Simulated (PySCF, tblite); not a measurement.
# C6H5BrN2: geometry, infrared bands and NMR shifts

Aim: predict the infrared bands and NMR shifts of C6H5BrN2 (`C/C(=C/Br)C(C#N)C#N`).

Computed with tblite 0.8.0 and PySCF 2.14.0, with density-fitted response routines of our own, on a single molecule in the gas phase. Atoms are numbered from 0 throughout.

## 1. Starting geometry

14 atoms, charge 0, multiplicity 1; geometry from: force field or distance geometry start.

Bonds of the start (Å): C0–C1 1.51, C1–C2 1.33, C2–Br3 1.86, C1–C4 1.54, C4–C5 1.46, C5–N6 1.16, C4–C7 1.47, C7–N8 1.17, C0–H9 1.10, C0–H10 1.11, C0–H11 1.10, C2–H12 1.10, C4–H13 1.10.

## 2. Relaxing the molecule with GFN2-xTB

Job settings and geometry (Å):

```
{"job": {"kind": "relax", "xc": "GFN2-xTB", "basis": "xTB"}, "charge": 0, "multiplicity": 1}
C     -1.431300    -0.275600     0.533500
C     -0.256500     0.477600    -0.044900
C     -0.370500     1.780200    -0.309600
Br     0.906800     2.929200    -1.018900
C      1.028100    -0.340100    -0.247900
C      1.531800    -0.861000     1.024900
N      1.935700    -1.254800     2.040100
C      0.803500    -1.408100    -1.234700
N      0.613200    -2.252400    -2.021500
H     -1.208300    -0.689700     1.523300
H     -2.314800     0.377100     0.658300
H     -1.745200    -1.093200    -0.126400
H     -1.317600     2.314200    -0.127500
H      1.824400     0.296300    -0.670900
```

Command:

```console
$ OMP_NUM_THREADS=1 python probes_run.py task.json out
```

The driver reads the jobs from task.json and runs them one after another.

The log of the run:

```text
step      E/eV     max force
  0    -685.96082    3.514
  1    -685.60049   11.056
  2    -686.06747    0.988
  3    -686.08097    0.909
  4    -686.09245    1.691
  5    -686.10749    0.361
  6    -686.11205    0.215
  7    -686.11818    0.376
  8    -686.12112    0.241
  9    -686.12476    0.161
 10    -686.12809    0.223
 11    -686.13048    0.210
 12    -686.13193    0.129
 13    -686.13332    0.120
 14    -686.13485    0.176
 15    -686.13618    0.162
 16    -686.13694    0.080
 17    -686.13729    0.059
 18    -686.13760    0.082
 19    -686.13795    0.090
 20    -686.13822    0.053
 21    -686.13839    0.039
 22    -686.13852    0.040
 23    -686.13866    0.056
 24    -686.13880    0.044
 25    -686.13893    0.033
 26    -686.13904    0.030
 27    -686.13914    0.038
 28    -686.13921    0.029
 29    -686.13925    0.017
 30    -686.13928    0.018
 31    -686.13931    0.022
 32    -686.13935    0.026
 33    -686.13940    0.022
 34    -686.13944    0.020
 35    -686.13947    0.015
 36    -686.13949    0.011
 37    -686.13950    0.009
```

Along the way: (not every step is listed) (the energy doesn't fall at every step)

```csv
step,energy from step 0 (eV),largest force (eV/Å)
0,0.0000,3.5141
1,0.3603,11.0557
2,-0.1066,0.9882
3,-0.1201,0.9086
4,-0.1316,1.6910
5,-0.1467,0.3606
6,-0.1512,0.2152
7,-0.1574,0.3763
8,-0.1603,0.2412
10,-0.1673,0.2227
12,-0.1711,0.1289
14,-0.1740,0.1756
16,-0.1761,0.0803
18,-0.1768,0.0823
20,-0.1774,0.0530
22,-0.1777,0.0404
24,-0.1780,0.0441
26,-0.1782,0.0298
28,-0.1784,0.0295
30,-0.1785,0.0179
32,-0.1785,0.0263
33,-0.1786,0.0220
34,-0.1786,0.0200
35,-0.1786,0.0154
36,-0.1787,0.0112
37,-0.1787,0.0092
```

Close pairs (by a distance rule), those that changed most:

```csv
bond,before (Å),after (Å),change (Å)
C2–Br3,1.859,1.897,+0.038
C7–N8,1.170,1.141,-0.029
C2–H12,1.102,1.078,-0.024
C5–N6,1.161,1.141,-0.021
C4–C7,1.471,1.452,-0.019
C0–H10,1.106,1.086,-0.019
C1–C4,1.536,1.518,-0.018
C0–C1,1.511,1.496,-0.015
```

The end geometry stands in the next job.

## 3. Infrared spectrum with GFN2-xTB

Job settings and geometry (Å):

```
{"job": {"kind": "ir", "xc": "GFN2-xTB", "basis": "xTB"}, "charge": 0, "multiplicity": 1}
C     -1.413157    -0.299494     0.532446
C     -0.274489     0.489413    -0.031540
C     -0.387164     1.780425    -0.309963
Br     0.991824     2.868769    -1.024741
C      1.009013    -0.288699    -0.260529
C      1.487866    -0.841892     0.993589
N      1.842991    -1.267355     1.990816
C      0.774310    -1.376138    -1.193515
N      0.565410    -2.224417    -1.927258
H     -1.131127    -0.724981     1.496057
H     -2.293103     0.323137     0.666540
H     -1.662480    -1.124738    -0.135350
H     -1.303065     2.324124    -0.144017
H      1.792493     0.361373    -0.674701
```

The log of the run:

```text
mode    cm-1     km/mol
  1      20.6      2.52
  2      95.4      3.44
  3     128.0     16.25
  4     129.4      0.40
  5     135.7      0.05
  6     195.5      4.49
  7     209.6      1.15
  8     303.8      0.53
  9     371.3      1.42
 10     392.1     11.12
 11     396.7      3.68
 12     549.4      0.90
 13     551.3      3.58
 14     569.6      3.66
 15     697.5      6.21
 16     783.0     17.95
 17     840.1      1.65
 18     978.9      5.53
 19    1016.4      0.62
 20    1029.9      6.34
 21    1036.9      7.80
 22    1159.3     22.67
 23    1186.3     62.93
 24    1189.8     14.00
 25    1259.5     38.44
 26    1403.0     13.38
 27    1463.7      9.23
 28    1467.1     10.78
 29    1678.4      7.57
 30    2401.6    250.47
 31    2423.0    147.23
 32    2900.0      3.81
 33    3000.9      5.80
 34    3015.0      5.33
 35    3058.4     13.19
 36    3091.5      8.40
```

Which atoms move in the most intense modes:

```csv
cm⁻¹,km/mol,atoms
128,16.2,"N6 27 %, N8 24 %, C0 15 %"
783,17.9,"H12 80 %, C2 17 %"
1159,22.7,"H12 40 %, C1 25 %, C4 18 %"
1186,62.9,"H13 63 %, C4 16 %"
1190,14.0,"C4 46 %, H13 45 %"
1260,38.4,"H12 44 %, C1 36 %"
2402,250.5,"C7 30 %, C5 29 %, N8 20 %, N6 20 %"
2423,147.2,"C5 30 %, C7 30 %, N6 20 %, N8 20 %"
```

## 4. Nuclear shieldings: PBE0/pcSseg-1

The job, as its differences from that of step 3:

```diff
@@ -1,2 +1,2 @@
-{"job": {"kind": "ir", "xc": "GFN2-xTB", "basis": "xTB"}, "charge": 0, "multiplicity": 1}
+{"job": {"kind": "nmr", "xc": "PBE0", "basis": "pcSseg-1"}, "charge": 0, "multiplicity": 1}
 C     -1.413157    -0.299494     0.532446
```

With the program's defaults for keys left out, this is: GIAO PBE0/pcSseg-1 NMR shielding, non-relativistic, gas phase.

The log of the run:

```text
coarse grid: 61016 points
cycle   1  E = -2914.1117463527  dE =  1.918e-01  |g| = 9.357e-01  |ddm| = 3.793e+00
cycle   2  E = -2913.6791685154  dE =  4.326e-01  |g| = 1.594e+00  |ddm| = 1.821e+00
cycle   3  E = -2914.1827440110  dE = -5.036e-01  |g| = 4.395e-01  |ddm| = 1.518e+00
cycle   4  E = -2914.2194249716  dE = -3.668e-02  |g| = 9.915e-02  |ddm| = 3.170e-01
cycle   5  E = -2914.2210380899  dE = -1.613e-03  |g| = 4.206e-02  |ddm| = 1.181e-01
cycle   6  E = -2914.2214613949  dE = -4.233e-04  |g| = 8.889e-03  |ddm| = 3.815e-02
cycle   7  E = -2914.2214776772  dE = -1.628e-05  |g| = 2.176e-03  |ddm| = 1.032e-02
cycle   8  E = -2914.2214788383  dE = -1.161e-06  |g| = 7.314e-04  |ddm| = 3.297e-03
final grid: 129168 points
cycle   9  E = -2914.2214787824  dE =  1.567e-07  |g| = 1.154e-03  |ddm| = 2.483e-03
cycle  10  E = -2914.2214780105  dE =  7.719e-07  |g| = 2.187e-03  |ddm| = 2.900e-03
cycle  11  E = -2914.2214790651  dE = -1.055e-06  |g| = 4.300e-04  |ddm| = 1.797e-03
cycle  12  E = -2914.2214791079  dE = -4.281e-08  |g| = 4.051e-05  |ddm| = 3.878e-04
cycle  13  E = -2914.2214791082  dE = -2.565e-10  |g| = 4.892e-06  |ddm| = 3.842e-05
converged SCF energy = -2914.2214791082

GIAO shielding tensors (ppm)
atom      isotropic    diamagn.    paramagn.     s11        s22        s33       span
  0 C      164.906     245.804     -80.898    152.707    154.899    187.113     34.406
  1 C       45.392     260.204    -214.812    -70.244     64.631    141.788    212.032
  2 C       56.191     247.726    -191.535    -28.372     82.275    114.669    143.041
  3 Br    2098.741    3122.617   -1023.876   1499.417   2013.594   2783.211   1283.794
  4 C      161.910     243.900     -81.990    151.248    164.299    170.184     18.936
  5 C       70.182     260.388    -190.206    -42.941    -39.877    293.364    336.305
  6 N      -40.990     338.169    -379.160   -214.528   -203.780    295.336    509.864
  7 C       70.185     260.378    -190.193    -42.936    -39.875    293.365    336.300
  8 N      -40.998     338.166    -379.164   -214.556   -203.791    295.354    509.910
  9 H       29.160      29.185      -0.024     24.537     28.261     34.683     10.145
 10 H       29.671      29.648       0.022     25.188     28.662     35.163      9.975
 11 H       29.161      29.183      -0.023     24.535     28.266     34.681     10.146
 12 H       25.272      30.069      -4.797     19.269     26.379     30.168     10.899
 13 H       26.592      26.990      -0.398     21.545     25.005     33.224     11.678
```

Wall time 41 s (1 thread of Intel Xeon 6975P-C, shared host); peak memory 0.86 GiB.

Shifts follow as δ = σ(reference) − σ, with reference shieldings (ppm) from runs at the same level and on the same kind of geometry: 1H TMS 31.72, 13C TMS 186.9, 15N NH3 267.7, 79Br HBr 2622. The references are single molecules in the gas phase, so shifts against H2O, NH3, PH3, H3PO4 or CFCl3 are not on the usual liquid scales and can be off by tens of ppm. Atoms listed in one row are averaged.

```csv
atoms,environment,σ (ppm),δ (ppm),δ scaled to CDCl3
C1,fully substituted alkene carbon,45.4,141.5,136.2
C2,alkene CH,56.2,130.7,110.8
"C5, C7",nitrile carbon,70.2,116.7,112.0
C4,allylic sp3 CH,161.9,25.0,22.5
C0,allylic methyl carbon,164.9,22.0,19.6
H12,hydrogen on an alkene CH,25.27,6.44,6.18
H13,hydrogen on an allylic sp3 CH,26.59,5.13,4.94
"H9, H10, H11",hydrogen on an allylic methyl carbon,29.33,2.39,2.36
Br3,bromine bonded to C,2099,523,–
"N6, N8",nitrile nitrogen,-41.0,308.7,–
```

The scaled column applies a straight-line fit of computed shieldings to shifts measured in CDCl3, with any fitted terms for Cl, Br or S neighbours (root-mean-square error 0.16 ppm for H, 1.9 ppm for C).

The run also stored atomic charges by several schemes (e):

```csv
atoms,Mulliken,IAO,Hirshfeld,ESP fit
C0,-0.12,-0.43,-0.11,-0.58
C1,-0.27,0.02,0.01,0.46
C2,-0.01,-0.22,-0.04,-0.53
Br3,-0.08,0.03,0.02,0.04
C4,-0.27,-0.18,0.02,-0.49
"C5, C7",0.19,0.14,0.10,0.48
"N6, N8",-0.22,-0.21,-0.19,-0.45
```

Mayer bond orders: C0–C1 1.04, C1–C2 1.83, C2–Br3 1.08, C1–C4 1.00, C4–C5 0.96, C5–N6 3.04, C4–C7 0.96, C7–N8 3.04.

## 5. Outcome

```
                                                               quantity                                value
                              strongest single infrared mode (GFN2-xTB)                2402 cm⁻¹, 250 km/mol
                                           zero-point energy (GFN2-xTB)                        58.8 kcal/mol
13C shifts against TMS (PBE0/pcSseg-1, means over atoms taken as alike)  141.5, 130.7, 116.7, 25.0, 22.0 ppm
 1H shifts against TMS (PBE0/pcSseg-1, means over atoms taken as alike)                 6.44, 5.13, 2.39 ppm
                                79Br shifts against HBr (PBE0/pcSseg-1)                              523 ppm
15N shifts against NH3 (PBE0/pcSseg-1, means over atoms taken as alike)                            308.7 ppm
```

In words: Over 37 steps the energy fell by 0.179 eV; of the close pairs, C2–Br3 changed most, 1.859 to 1.897 Å. All 36 modes are real, so the xTB geometry is a minimum. The strongest single mode, at 2402 cm⁻¹, is carried by C7, C5, N8, N6. GFN2-xTB is a fitted tight-binding method: band positions and strengths are rough. Its intensities can rank the bands wrongly. C2 stands next to heavy halogen, whose spin-orbit shielding this run leaves out, so the computed shift lies too far downfield, most of all for carbon beside Br or I. H12 (hydrogen on an alkene CH) lies farthest downfield among hydrogen, at 6.44 ppm; a vinylic proton, deshielded by the sp2 carbon and the C=C anisotropy. At PBE0/pcSseg-1: Shielding is most anisotropic at Br3 (span 1284 ppm, paramagnetic term -1024 ppm). Spin-orbit coupling is left out, which matters for shieldings and couplings at and beside the heavy atoms.
